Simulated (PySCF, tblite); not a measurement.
# C5H3F3: diradical character, part 2 of 4

tblite 0.8.0 and PySCF 2.14.0. Atoms count from 0. Earlier steps stand in the parts before.

### Step 9. Diradical character (C5H3F3 (triplet)): M06-2X/def2-SVP, geometry of multiplicity 1

What the job is given:

```
{"job": {"kind": "bs", "xc": "M06-2X", "basis": "def2-SVP", "rks": true, "grid": 2}, "charge": 0, "high_spin_multiplicity": 3}
C      2.386726    -0.869447     0.245416
C      1.541530    -0.010029     0.110401
C      0.584054     1.025168    -0.054863
C     -0.745420     0.864481    -0.137451
C     -1.440054    -0.463921    -0.063287
F     -2.762765    -0.294078    -0.151667
F     -1.072774    -1.279968    -1.054609
F     -1.190921    -1.099786     1.083520
H      3.127030    -1.639183     0.366309
H      0.982493     2.043767    -0.124094
H     -1.399051     1.728438    -0.271603
```

Level: M06-2X/def2-SVP high-spin, broken-symmetry and restricted single points, gas phase.

The log of the run:

```text
high-spin state, multiplicity 3
final grid: 106968 points
cycle   1  E = -491.0903024799  dE = -2.867e-02  |g| = 8.559e-02  |ddm| = 7.196e-01
cycle   2  E = -491.0939162557  dE = -3.614e-03  |g| = 7.602e-02  |ddm| = 1.609e-01
cycle   3  E = -491.0965403490  dE = -2.624e-03  |g| = 2.129e-02  |ddm| = 6.794e-02
cycle   4  E = -491.0973850335  dE = -8.447e-04  |g| = 1.405e-02  |ddm| = 5.437e-02
cycle   5  E = -491.0978122050  dE = -4.272e-04  |g| = 8.641e-03  |ddm| = 4.143e-02
cycle   6  E = -491.0979211002  dE = -1.089e-04  |g| = 2.911e-03  |ddm| = 1.979e-02
cycle   7  E = -491.0979686395  dE = -4.754e-05  |g| = 1.653e-03  |ddm| = 1.677e-02
cycle   8  E = -491.0979847744  dE = -1.613e-05  |g| = 9.984e-04  |ddm| = 9.700e-03
cycle   9  E = -491.0979930896  dE = -8.315e-06  |g| = 6.177e-04  |ddm| = 8.464e-03
cycle  10  E = -491.0979954665  dE = -2.377e-06  |g| = 2.804e-04  |ddm| = 5.454e-03
cycle  11  E = -491.0979958088  dE = -3.423e-07  |g| = 1.896e-04  |ddm| = 1.576e-03
cycle  12  E = -491.0979959090  dE = -1.002e-07  |g| = 5.946e-05  |ddm| = 1.280e-03
cycle  13  E = -491.0979959129  dE = -3.955e-09  |g| = 2.445e-05  |ddm| = 1.406e-04
converged SCF energy = -491.0979959129

broken-symmetry state, M_S = 0, start: spins of the second site flipped
final grid: 106968 points
cycle   1  E = -491.1896288411  dE = -9.763e-02  |g| = 7.452e-02  |ddm| = 5.699e-01
cycle   2  E = -491.2112945745  dE = -2.167e-02  |g| = 4.656e-02  |ddm| = 2.470e-01
cycle   3  E = -491.2206922746  dE = -9.398e-03  |g| = 4.206e-02  |ddm| = 1.598e-01
cycle   4  E = -491.2259641795  dE = -5.272e-03  |g| = 2.457e-02  |ddm| = 1.310e-01
cycle   5  E = -491.2281323477  dE = -2.168e-03  |g| = 1.746e-02  |ddm| = 8.771e-02
cycle   6  E = -491.2291074671  dE = -9.751e-04  |g| = 9.270e-03  |ddm| = 6.405e-02
cycle   7  E = -491.2294512428  dE = -3.438e-04  |g| = 4.997e-03  |ddm| = 4.884e-02
cycle   8  E = -491.2294956341  dE = -4.439e-05  |g| = 1.785e-03  |ddm| = 1.578e-02
cycle   9  E = -491.2295043554  dE = -8.721e-06  |g| = 1.057e-03  |ddm| = 6.346e-03
cycle  10  E = -491.2295066731  dE = -2.318e-06  |g| = 4.990e-04  |ddm| = 2.682e-03
cycle  11  E = -491.2295076268  dE = -9.538e-07  |g| = 2.058e-04  |ddm| = 2.485e-03
cycle  12  E = -491.2295077301  dE = -1.032e-07  |g| = 7.920e-05  |ddm| = 7.472e-04
cycle  13  E = -491.2295077384  dE = -8.370e-09  |g| = 4.500e-05  |ddm| = 1.905e-04
converged SCF energy = -491.2295077384

<S^2> high spin = 2.0202, broken symmetry = 0.0000
E(HS) - E(BS) = 28863.51 cm-1
J_noodleman = -28863.51 cm-1
J_unprojected = -14431.75 cm-1
J_yamaguchi = -14287.76 cm-1

restricted closed-shell singlet
final grid: 106968 points
cycle   1  E = -491.2190496532  dE = -4.204e-03  |g| = 1.943e-01  |ddm| = 3.960e-01
cycle   2  E = -491.2115074221  dE =  7.542e-03  |g| = 2.609e-01  |ddm| = 4.201e-01
cycle   3  E = -491.2294216948  dE = -1.791e-02  |g| = 1.575e-02  |ddm| = 2.375e-01
cycle   4  E = -491.2294748388  dE = -5.314e-05  |g| = 9.864e-03  |ddm| = 2.234e-02
cycle   5  E = -491.2295027637  dE = -2.792e-05  |g| = 4.033e-03  |ddm| = 1.241e-02
cycle   6  E = -491.2295074303  dE = -4.667e-06  |g| = 9.345e-04  |ddm| = 4.551e-03
cycle   7  E = -491.2295077105  dE = -2.802e-07  |g| = 2.406e-04  |ddm| = 1.315e-03
cycle   8  E = -491.2295077374  dE = -2.687e-08  |g| = 8.108e-05  |ddm| = 4.948e-04
cycle   9  E = -491.2295077402  dE = -2.885e-09  |g| = 2.141e-05  |ddm| = 1.457e-04
converged SCF energy = -491.2295077402
```

Run time: 46 s. Hardware: 1 thread of Arm Neoverse V1, shared host; peak memory 0.57 GiB.

The broken-symmetry state collapsed to a closed shell, so its J has no meaning.

From this job:

```
                   quantity           value
closed shell less high spin  -82.5 kcal/mol
```

### Step 10. Diradical character (C5H3F3 (triplet)): BHandHLYP/def2-SVP, geometry of multiplicity 1

The job, as its differences from that of step 9:

```diff
@@ -1,2 +1,2 @@
-{"job": {"kind": "bs", "xc": "M06-2X", "basis": "def2-SVP", "rks": true, "grid": 2}, "charge": 0, "high_spin_multiplicity": 3}
+{"job": {"kind": "bs", "xc": "BHandHLYP", "basis": "def2-SVP", "rks": true, "grid": 1}, "charge": 0, "high_spin_multiplicity": 3}
 C      2.386726    -0.869447     0.245416
```

Level: BHandHLYP/def2-SVP high-spin, broken-symmetry and restricted single points, gas phase.

The log of the run:

```text
high-spin state, multiplicity 3
final grid: 49216 points
cycle   1  E = -491.0539234834  dE = -1.844e-02  |g| = 6.057e-02  |ddm| = 5.383e-01
cycle   2  E = -491.0565866245  dE = -2.663e-03  |g| = 4.394e-02  |ddm| = 1.198e-01
cycle   3  E = -491.0578223970  dE = -1.236e-03  |g| = 1.838e-02  |ddm| = 4.811e-02
cycle   4  E = -491.0584377021  dE = -6.153e-04  |g| = 1.187e-02  |ddm| = 3.980e-02
cycle   5  E = -491.0589782918  dE = -5.406e-04  |g| = 6.770e-03  |ddm| = 5.308e-02
cycle   6  E = -491.0590807228  dE = -1.024e-04  |g| = 3.262e-03  |ddm| = 2.057e-02
cycle   7  E = -491.0591275761  dE = -4.685e-05  |g| = 1.213e-03  |ddm| = 1.786e-02
cycle   8  E = -491.0591345541  dE = -6.978e-06  |g| = 4.120e-04  |ddm| = 7.152e-03
cycle   9  E = -491.0591351303  dE = -5.762e-07  |g| = 1.329e-04  |ddm| = 2.253e-03
cycle  10  E = -491.0591351462  dE = -1.591e-08  |g| = 7.741e-05  |ddm| = 2.546e-04
cycle  11  E = -491.0591351509  dE = -4.690e-09  |g| = 2.093e-05  |ddm| = 1.604e-04
converged SCF energy = -491.0591351509

broken-symmetry state, M_S = 0, start: spins of the second site flipped
final grid: 49216 points
cycle   1  E = -491.1468486693  dE = -9.672e-02  |g| = 7.039e-02  |ddm| = 5.621e-01
cycle   2  E = -491.1637092218  dE = -1.686e-02  |g| = 3.942e-02  |ddm| = 2.203e-01
cycle   3  E = -491.1695270410  dE = -5.818e-03  |g| = 3.565e-02  |ddm| = 1.276e-01
cycle   4  E = -491.1725875257  dE = -3.060e-03  |g| = 2.154e-02  |ddm| = 9.231e-02
cycle   5  E = -491.1743197154  dE = -1.732e-03  |g| = 1.593e-02  |ddm| = 7.118e-02
cycle   6  E = -491.1759836626  dE = -1.664e-03  |g| = 9.744e-03  |ddm| = 9.935e-02
cycle   7  E = -491.1767459097  dE = -7.622e-04  |g| = 5.696e-03  |ddm| = 8.012e-02
cycle   8  E = -491.1769834651  dE = -2.376e-04  |g| = 3.174e-03  |ddm| = 4.555e-02
cycle   9  E = -491.1770715936  dE = -8.813e-05  |g| = 2.054e-03  |ddm| = 3.147e-02
cycle  10  E = -491.1770989548  dE = -2.736e-05  |g| = 1.235e-03  |ddm| = 1.935e-02
cycle  11  E = -491.1771072383  dE = -8.283e-06  |g| = 5.702e-04  |ddm| = 1.090e-02
cycle  12  E = -491.1771089199  dE = -1.682e-06  |g| = 2.701e-04  |ddm| = 3.411e-03
cycle  13  E = -491.1771091635  dE = -2.436e-07  |g| = 1.421e-04  |ddm| = 1.449e-03
cycle  14  E = -491.1771092005  dE = -3.707e-08  |g| = 9.079e-05  |ddm| = 6.640e-04
cycle  15  E = -491.1771092063  dE = -5.724e-09  |g| = 5.194e-05  |ddm| = 1.293e-04
converged SCF energy = -491.1771092063

<S^2> high spin = 2.0336, broken symmetry = 0.0000
E(HS) - E(BS) = 25892.31 cm-1
J_noodleman = -25892.31 cm-1
J_unprojected = -12946.16 cm-1
J_yamaguchi = -12731.99 cm-1

restricted closed-shell singlet
final grid: 49216 points
cycle   1  E = -491.1681323203  dE = -7.432e-03  |g| = 1.804e-01  |ddm| = 4.015e-01
cycle   2  E = -491.1643947489  dE =  3.738e-03  |g| = 2.201e-01  |ddm| = 3.708e-01
cycle   3  E = -491.1770492138  dE = -1.265e-02  |g| = 1.187e-02  |ddm| = 2.041e-01
cycle   4  E = -491.1770938227  dE = -4.461e-05  |g| = 6.632e-03  |ddm| = 1.791e-02
cycle   5  E = -491.1771073437  dE = -1.352e-05  |g| = 2.172e-03  |ddm| = 9.406e-03
cycle   6  E = -491.1771087208  dE = -1.377e-06  |g| = 1.033e-03  |ddm| = 2.699e-03
cycle   7  E = -491.1771091156  dE = -3.947e-07  |g| = 3.411e-04  |ddm| = 1.277e-03
cycle   8  E = -491.1771092011  dE = -8.556e-08  |g| = 1.092e-04  |ddm| = 7.895e-04
cycle   9  E = -491.1771092114  dE = -1.028e-08  |g| = 3.079e-05  |ddm| = 2.850e-04
cycle  10  E = -491.1771092119  dE = -5.501e-10  |g| = 1.015e-05  |ddm| = 6.908e-05
converged SCF energy = -491.1771092119
```

It took 16 s on 1 thread of Arm Neoverse V1, shared host; peak memory 0.57 GiB.

The broken-symmetry state collapsed to a closed shell, so its J has no meaning.

From this job:

```
                   quantity           value
closed shell less high spin  -74.0 kcal/mol
```

### Step 11. Diradical character (C₅H₃F₃ (triplet)): CASSCF and SC-NEVPT2/ANO-RCC-MB, X2C (4,4), geometry of multiplicity 1

The job, as its differences from that of step 10:

```diff
@@ -1,2 +1,2 @@
-{"job": {"kind": "bs", "xc": "BHandHLYP", "basis": "def2-SVP", "rks": true, "grid": 1}, "charge": 0, "high_spin_multiplicity": 3}
+{"job": {"kind": "cas", "basis": "ANO-RCC-MB", "active": "natural", "max": 4, "x2c": true}, "charge": 0, "high_spin_multiplicity": 3}
 C      2.386726    -0.869447     0.245416
```

Method: CASSCF and SC-NEVPT2/ANO-RCC-MB spin states, scalar X2C, gas phase.

The log of the run:

```text
start orbitals: natural orbitals of the high-spin HF determinant (converged)
active space: 4 electrons in 4 orbitals, 28 closed; orbitals optimised for multiplicities 3 1
macro   0  E = -489.2870881113  dE =  0.000e+00  |g| = 5.050e-02
macro   1  E = -489.2875035322  dE = -4.154e-04  |g| = 8.524e-03
macro   2  E = -489.2875205691  dE = -1.704e-05  |g| = 1.003e-03
macro   3  E = -489.2875207083  dE = -1.392e-07  |g| = 2.592e-04
macro   4  E = -489.2875207220  dE = -1.376e-08  |g| = 7.225e-05
CASSCF converged, mean energy = -489.2875207220
2S+1 = 3  root 0  E(CAS) = -489.21693093  E(NEVPT2) = -489.47201650  occupations 1.899 1.040 0.960 0.102
2S+1 = 3  root 1  E(CAS) = -489.12271341  E(NEVPT2) = -489.36813362  occupations 1.690 1.210 0.806 0.295
2S+1 = 1  root 0  E(CAS) = -489.35811051  E(NEVPT2) = -489.62759585  occupations 1.940 1.874 0.130 0.057
2S+1 = 1  root 1  E(CAS) = -489.05491086  E(NEVPT2) = -489.30808115  occupations 1.722 1.117 0.925 0.237
2S+1 = 1  root 2  E(CAS) = -488.97908168  E(NEVPT2) = -489.30678937  occupations 1.931 1.413 0.620 0.035
D(spin-spin) = -0.2940 cm-1, E/D = 0.012
D(spin-orbit) = -0.0000 cm-1, D(total) = -0.2940 cm-1, E/D = 0.012
```

Run time: 4.5 s. Hardware: 1 thread of Arm Neoverse V1, shared host; peak memory 0.57 GiB.

From this job:

```
                   quantity           value
low less high spin (NEVPT2)  -97.6 kcal/mol
         diradical index y0            0.13
               zero-field D     -0.294 cm⁻¹
```

### Step 12. Diradical character (C5H3F3 (triplet)): M06-2X/6-311G**, geometry of multiplicity 1

The job, as its differences from that of step 11:

```diff
@@ -1,2 +1,2 @@
-{"job": {"kind": "cas", "basis": "ANO-RCC-MB", "active": "natural", "max": 4, "x2c": true}, "charge": 0, "high_spin_multiplicity": 3}
+{"job": {"kind": "bs", "xc": "M06-2X", "basis": "6-311G**", "rks": true, "grid": 2, "x2c": false}, "charge": 0, "high_spin_multiplicity": 3}
 C      2.386726    -0.869447     0.245416
```

Method: M06-2X/6-311G** high-spin, broken-symmetry and restricted single points, gas phase.

The log of the run:

```text
high-spin state, multiplicity 3
coarse grid: 49216 points
cycle   1  E = -491.4556094820  dE =  1.669e+00  |g| = 6.373e-01  |ddm| = 2.344e+00
cycle   2  E = -491.4378302107  dE =  1.778e-02  |g| = 7.465e-01  |ddm| = 8.104e-01
cycle   3  E = -491.6057509052  dE = -1.679e-01  |g| = 5.380e-02  |ddm| = 4.176e-01
cycle   4  E = -491.6068955812  dE = -1.145e-03  |g| = 4.217e-02  |ddm| = 8.615e-02
cycle   5  E = -491.6080590877  dE = -1.164e-03  |g| = 1.744e-02  |ddm| = 3.994e-02
cycle   6  E = -491.6083789207  dE = -3.198e-04  |g| = 6.983e-03  |ddm| = 2.486e-02
cycle   7  E = -491.6085436106  dE = -1.647e-04  |g| = 4.657e-03  |ddm| = 2.095e-02
cycle   8  E = -491.6086225214  dE = -7.891e-05  |g| = 3.626e-03  |ddm| = 1.478e-02
cycle   9  E = -491.6086638065  dE = -4.129e-05  |g| = 2.189e-03  |ddm| = 1.115e-02
cycle  10  E = -491.6086977234  dE = -3.392e-05  |g| = 1.262e-03  |ddm| = 1.401e-02
cycle  11  E = -491.6087089436  dE = -1.122e-05  |g| = 5.053e-04  |ddm| = 1.002e-02
cycle  12  E = -491.6087102018  dE = -1.258e-06  |g| = 2.742e-04  |ddm| = 2.771e-03
final grid: 106968 points
cycle  13  E = -491.6091391323  dE = -8.925e-06  |g| = 1.312e-03  |ddm| = 8.728e-03
cycle  14  E = -491.6091395515  dE = -4.193e-07  |g| = 1.105e-03  |ddm| = 1.502e-03
cycle  15  E = -491.6091399481  dE = -3.965e-07  |g| = 2.540e-04  |ddm| = 7.437e-04
cycle  16  E = -491.6091400064  dE = -5.834e-08  |g| = 1.731e-04  |ddm| = 3.222e-04
cycle  17  E = -491.6091400425  dE = -3.612e-08  |g| = 7.336e-05  |ddm| = 2.497e-04
cycle  18  E = -491.6091400612  dE = -1.870e-08  |g| = 6.590e-05  |ddm| = 1.647e-04
cycle  19  E = -491.6091400822  dE = -2.100e-08  |g| = 2.901e-05  |ddm| = 3.061e-04
cycle  20  E = -491.6091400901  dE = -7.917e-09  |g| = 2.234e-05  |ddm| = 2.143e-04
converged SCF energy = -491.6091400901

broken-symmetry state, M_S = 0, start: spins of the second site flipped
final grid: 106968 points
cycle   1  E = -491.7005603872  dE = -9.744e-02  |g| = 7.535e-02  |ddm| = 4.698e-01
cycle   2  E = -491.7221025465  dE = -2.154e-02  |g| = 4.711e-02  |ddm| = 1.942e-01
cycle   3  E = -491.7310486413  dE = -8.946e-03  |g| = 4.302e-02  |ddm| = 1.175e-01
cycle   4  E = -491.7364865609  dE = -5.438e-03  |g| = 2.511e-02  |ddm| = 1.020e-01
cycle   5  E = -491.7386792706  dE = -2.193e-03  |g| = 1.842e-02  |ddm| = 6.864e-02
cycle   6  E = -491.7397093829  dE = -1.030e-03  |g| = 9.997e-03  |ddm| = 5.245e-02
cycle   7  E = -491.7401207480  dE = -4.114e-04  |g| = 5.572e-03  |ddm| = 4.368e-02
cycle   8  E = -491.7401788065  dE = -5.806e-05  |g| = 1.977e-03  |ddm| = 1.459e-02
cycle   9  E = -491.7401896025  dE = -1.080e-05  |g| = 1.179e-03  |ddm| = 5.853e-03
cycle  10  E = -491.7401923867  dE = -2.784e-06  |g| = 5.596e-04  |ddm| = 2.425e-03
cycle  11  E = -491.7401935243  dE = -1.138e-06  |g| = 2.325e-04  |ddm| = 2.123e-03
cycle  12  E = -491.7401936587  dE = -1.344e-07  |g| = 9.291e-05  |ddm| = 6.990e-04
cycle  13  E = -491.7401936693  dE = -1.064e-08  |g| = 4.781e-05  |ddm| = 1.720e-04
cycle  14  E = -491.7401936708  dE = -1.424e-09  |g| = 3.272e-05  |ddm| = 8.974e-05
converged SCF energy = -491.7401936708

<S^2> high spin = 2.0204, broken symmetry = 0.0000
E(HS) - E(BS) = 28762.94 cm-1
J_noodleman = -28762.94 cm-1
J_unprojected = -14381.47 cm-1
J_yamaguchi = -14236.30 cm-1

restricted closed-shell singlet
final grid: 106968 points
cycle   1  E = -491.7297314653  dE = -4.212e-03  |g| = 1.981e-01  |ddm| = 3.062e-01
cycle   2  E = -491.7215943664  dE =  8.137e-03  |g| = 2.723e-01  |ddm| = 3.299e-01
cycle   3  E = -491.7401108556  dE = -1.852e-02  |g| = 1.562e-02  |ddm| = 1.854e-01
cycle   4  E = -491.7401625722  dE = -5.172e-05  |g| = 9.699e-03  |ddm| = 1.591e-02
cycle   5  E = -491.7401880935  dE = -2.552e-05  |g| = 4.329e-03  |ddm| = 9.126e-03
cycle   6  E = -491.7401932541  dE = -5.161e-06  |g| = 1.132e-03  |ddm| = 3.582e-03
cycle   7  E = -491.7401936331  dE = -3.790e-07  |g| = 2.825e-04  |ddm| = 1.124e-03
cycle   8  E = -491.7401936674  dE = -3.430e-08  |g| = 9.265e-05  |ddm| = 4.443e-04
cycle   9  E = -491.7401936713  dE = -3.899e-09  |g| = 2.577e-05  |ddm| = 1.434e-04
converged SCF energy = -491.7401936713
```

It took 70 s on 1 thread of Arm Neoverse V1, shared host; peak memory 0.75 GiB.

The broken-symmetry state collapsed to a closed shell, so its J has no meaning.

Key values:

```
                   quantity           value
closed shell less high spin  -82.2 kcal/mol
```

### Step 13. Diradical character (C5H3F3 (triplet)): HF/def2-SVP, other SCF options, geometry of multiplicity 1

The job, as its differences from that of step 12:

```diff
@@ -1,2 +1,2 @@
-{"job": {"kind": "bs", "xc": "M06-2X", "basis": "6-311G**", "rks": true, "grid": 2, "x2c": false}, "charge": 0, "high_spin_multiplicity": 3}
+{"job": {"kind": "bs", "xc": "HF", "basis": "def2-SVP", "rks": true, "grid": 1, "scf": {"guess": "random", "max_cycle": 52}}, "charge": 0, "high_spin_multiplicity": 3}
 C      2.386726    -0.869447     0.245416
```

Method: HF/def2-SVP high-spin, broken-symmetry and restricted single points, gas phase.

The log of the run:

```text
high-spin state, multiplicity 3
start from random orthonormal orbitals
final grid: 49216 points
cycle   1  E = -423.3679692251  dE = -2.608e+02  |g| = 7.976e+00  |ddm| = 5.164e+02
cycle   2  E = -249.7225329395  dE =  1.736e+02  |g| = 1.045e+01  |ddm| = 5.357e+01
cycle   3  E = -462.8566200958  dE = -2.131e+02  |g| = 4.460e+00  |ddm| = 6.317e+01
cycle   4  E = -467.5092902643  dE = -4.653e+00  |g| = 4.653e+00  |ddm| = 5.267e+01
cycle   5  E = -487.8513974852  dE = -2.034e+01  |g| = 1.266e+00  |ddm| = 2.531e+01
cycle   6  E = -488.4700545727  dE = -6.187e-01  |g| = 7.952e-01  |ddm| = 2.070e+00
cycle   7  E = -488.8014002284  dE = -3.313e-01  |g| = 1.780e-01  |ddm| = 7.345e-01
cycle   8  E = -488.8249996807  dE = -2.360e-02  |g| = 1.031e-01  |ddm| = 2.569e-01
cycle   9  E = -488.8382622911  dE = -1.326e-02  |g| = 4.270e-02  |ddm| = 1.894e-01
cycle  10  E = -488.8435851966  dE = -5.323e-03  |g| = 2.466e-02  |ddm| = 1.415e-01
cycle  11  E = -488.8456562678  dE = -2.071e-03  |g| = 1.451e-02  |ddm| = 8.704e-02
cycle  12  E = -488.8464998888  dE = -8.436e-04  |g| = 1.009e-02  |ddm| = 5.639e-02
cycle  13  E = -488.8469698695  dE = -4.700e-04  |g| = 7.557e-03  |ddm| = 3.720e-02
cycle  14  E = -488.8473564527  dE = -3.866e-04  |g| = 5.259e-03  |ddm| = 4.262e-02
cycle  15  E = -488.8475627059  dE = -2.063e-04  |g| = 3.348e-03  |ddm| = 3.660e-02
cycle  16  E = -488.8476421391  dE = -7.943e-05  |g| = 2.048e-03  |ddm| = 2.339e-02
cycle  17  E = -488.8476705907  dE = -2.845e-05  |g| = 1.148e-03  |ddm| = 1.433e-02
cycle  18  E = -488.8476786877  dE = -8.097e-06  |g| = 5.354e-04  |ddm| = 7.459e-03
cycle  19  E = -488.8476801282  dE = -1.441e-06  |g| = 2.339e-04  |ddm| = 3.559e-03
cycle  20  E = -488.8476803282  dE = -2.000e-07  |g| = 1.060e-04  |ddm| = 1.212e-03
cycle  21  E = -488.8476803542  dE = -2.602e-08  |g| = 5.804e-05  |ddm| = 4.010e-04
cycle  22  E = -488.8476803610  dE = -6.751e-09  |g| = 2.935e-05  |ddm| = 1.745e-04
converged SCF energy = -488.8476803610

broken-symmetry state, M_S = 0, start: spins of the second site flipped
final grid: 49216 points
cycle   1  E = -488.9079635029  dE = -8.708e-02  |g| = 9.588e-02  |ddm| = 4.434e-01
cycle   2  E = -488.9294210571  dE = -2.146e-02  |g| = 5.479e-02  |ddm| = 2.018e-01
cycle   3  E = -488.9400200531  dE = -1.060e-02  |g| = 2.276e-02  |ddm| = 2.061e-01
cycle   4  E = -488.9416232874  dE = -1.603e-03  |g| = 1.451e-02  |ddm| = 7.258e-02
cycle   5  E = -488.9424125959  dE = -7.893e-04  |g| = 9.470e-03  |ddm| = 5.160e-02
cycle   6  E = -488.9429290038  dE = -5.164e-04  |g| = 5.037e-03  |ddm| = 5.166e-02
cycle   7  E = -488.9431104266  dE = -1.814e-04  |g| = 2.775e-03  |ddm| = 3.827e-02
cycle   8  E = -488.9431497815  dE = -3.935e-05  |g| = 1.844e-03  |ddm| = 2.066e-02
cycle   9  E = -488.9431635677  dE = -1.379e-05  |g| = 1.443e-03  |ddm| = 6.097e-03
cycle  10  E = -488.9431741535  dE = -1.059e-05  |g| = 1.185e-03  |ddm| = 5.897e-03
cycle  11  E = -488.9431839042  dE = -9.751e-06  |g| = 9.414e-04  |ddm| = 6.912e-03
cycle  12  E = -488.9431915103  dE = -7.606e-06  |g| = 6.886e-04  |ddm| = 7.326e-03
cycle  13  E = -488.9431959303  dE = -4.420e-06  |g| = 4.658e-04  |ddm| = 6.004e-03
cycle  14  E = -488.9431980275  dE = -2.097e-06  |g| = 2.778e-04  |ddm| = 4.643e-03
cycle  15  E = -488.9431986783  dE = -6.509e-07  |g| = 1.476e-04  |ddm| = 2.658e-03
cycle  16  E = -488.9431988196  dE = -1.412e-07  |g| = 7.295e-05  |ddm| = 1.251e-03
cycle  17  E = -488.9431988427  dE = -2.311e-08  |g| = 3.623e-05  |ddm| = 5.035e-04
cycle  18  E = -488.9431988471  dE = -4.358e-09  |g| = 2.257e-05  |ddm| = 1.823e-04
converged SCF energy = -488.9431988471

<S^2> high spin = 2.1947, broken symmetry = 0.4006
E(HS) - E(BS) = 20963.88 cm-1
J_noodleman = -20963.88 cm-1
J_unprojected = -10481.94 cm-1
J_yamaguchi = -11684.90 cm-1

restricted closed-shell singlet
start from random orthonormal orbitals
final grid: 49216 points
cycle   1  E = -418.6283064346  dE = -2.572e+02  |g| = 1.210e+01  |ddm| = 7.214e+02
cycle   2  E = -243.7212817807  dE =  1.749e+02  |g| = 1.475e+01  |ddm| = 6.757e+01
cycle   3  E = -455.2650014664  dE = -2.115e+02  |g| = 6.641e+00  |ddm| = 8.979e+01
cycle   4  E = -454.6271453021  dE =  6.379e-01  |g| = 7.639e+00  |ddm| = 9.094e+01
cycle   5  E = -487.6918975424  dE = -3.306e+01  |g| = 2.347e+00  |ddm| = 6.244e+01
cycle   6  E = -488.6572623268  dE = -9.654e-01  |g| = 1.072e+00  |ddm| = 2.852e+00
cycle   7  E = -488.9158865133  dE = -2.586e-01  |g| = 2.957e-01  |ddm| = 1.002e+00
cycle   8  E = -488.9323126789  dE = -1.643e-02  |g| = 1.385e-01  |ddm| = 3.330e-01
cycle   9  E = -488.9394402870  dE = -7.128e-03  |g| = 2.956e-02  |ddm| = 1.964e-01
cycle  10  E = -488.9399378537  dE = -4.976e-04  |g| = 1.366e-02  |ddm| = 5.786e-02
cycle  11  E = -488.9400456893  dE = -1.078e-04  |g| = 9.822e-03  |ddm| = 2.292e-02
cycle  12  E = -488.9400923101  dE = -4.662e-05  |g| = 3.715e-03  |ddm| = 1.852e-02
cycle  13  E = -488.9401050069  dE = -1.270e-05  |g| = 1.254e-03  |ddm| = 1.200e-02
cycle  14  E = -488.9401071175  dE = -2.111e-06  |g| = 5.794e-04  |ddm| = 3.991e-03
cycle  15  E = -488.9401076769  dE = -5.595e-07  |g| = 2.937e-04  |ddm| = 1.736e-03
cycle  16  E = -488.9401078190  dE = -1.421e-07  |g| = 1.210e-04  |ddm| = 9.859e-04
cycle  17  E = -488.9401078370  dE = -1.797e-08  |g| = 4.043e-05  |ddm| = 3.925e-04
cycle  18  E = -488.9401078380  dE = -1.017e-09  |g| = 1.815e-05  |ddm| = 8.209e-05
converged SCF energy = -488.9401078380
```

Wall time 9.1 s (1 thread of Arm Neoverse V1, shared host); peak memory 0.65 GiB.


(Continued in part 3 of 4.)
